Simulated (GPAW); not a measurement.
Crystal: MgB.

```
Mg B
1.0
     2.89515    0.00000    0.00000
     0.00000    2.89515    0.00000
     0.00000    0.00000    2.89515
Mg B
1 1
Direct
  0.00000 0.00000 0.00000
  0.50000 0.50000 0.50000
```

The cell was built by a generator and needn't be a form met in nature.

```yaml
Program: GPAW 26.7.0
Task: relaxation of cell and atoms
Functional: BLYP
Potentials_or_basis: PAW data sets generated in the run's folder for this functional
Cutoff: 800 eV
Basis: pw
k_mesh: 9 × 9 × 9
Occupations: fermi-dirac, width 0.05 eV
Spin: no spin polarisation
```

At the start: pressure 2.3 GPa; volume 12.13 Å³/atom.

Question: Where does the relaxation end?

Answer: Over 3 steps the energy falls by 3.0 meV/atom and the volume is 12.48 Å³/atom (+2.9 %); space group Pm-3m (No. 221, to 0.05 Å).

Step by step:
```tsv
step	energy change (eV)	largest force (eV/Å)	pressure (GPa)	volume (Å³)
1	0.0000	0.0000	2.34	24.27
2	-0.0014	0.0000	2.02	24.36
3	-0.0060	0.0000	0.03	24.97
```

Final structure:
```yaml
crystal:
  lattice:
    - [2.92269, 0.00000, 0.00000]
    - [0.00000, 2.92269, 0.00000]
    - [0.00000, 0.00000, 2.92269]
  atoms:
    - { symbol: Mg, position: [0.00000, 0.00000, 0.00000] }
    - { symbol: B, position: [0.50000, 0.50000, 0.50000] }
```

Caveat: the real-space grid changes only in steps as the cell moves.

The BLYP cell relaxation behind this (2 atoms in its input) took 16 s (wall time) on one thread of Arm Neoverse V2. The host was shared with other jobs.
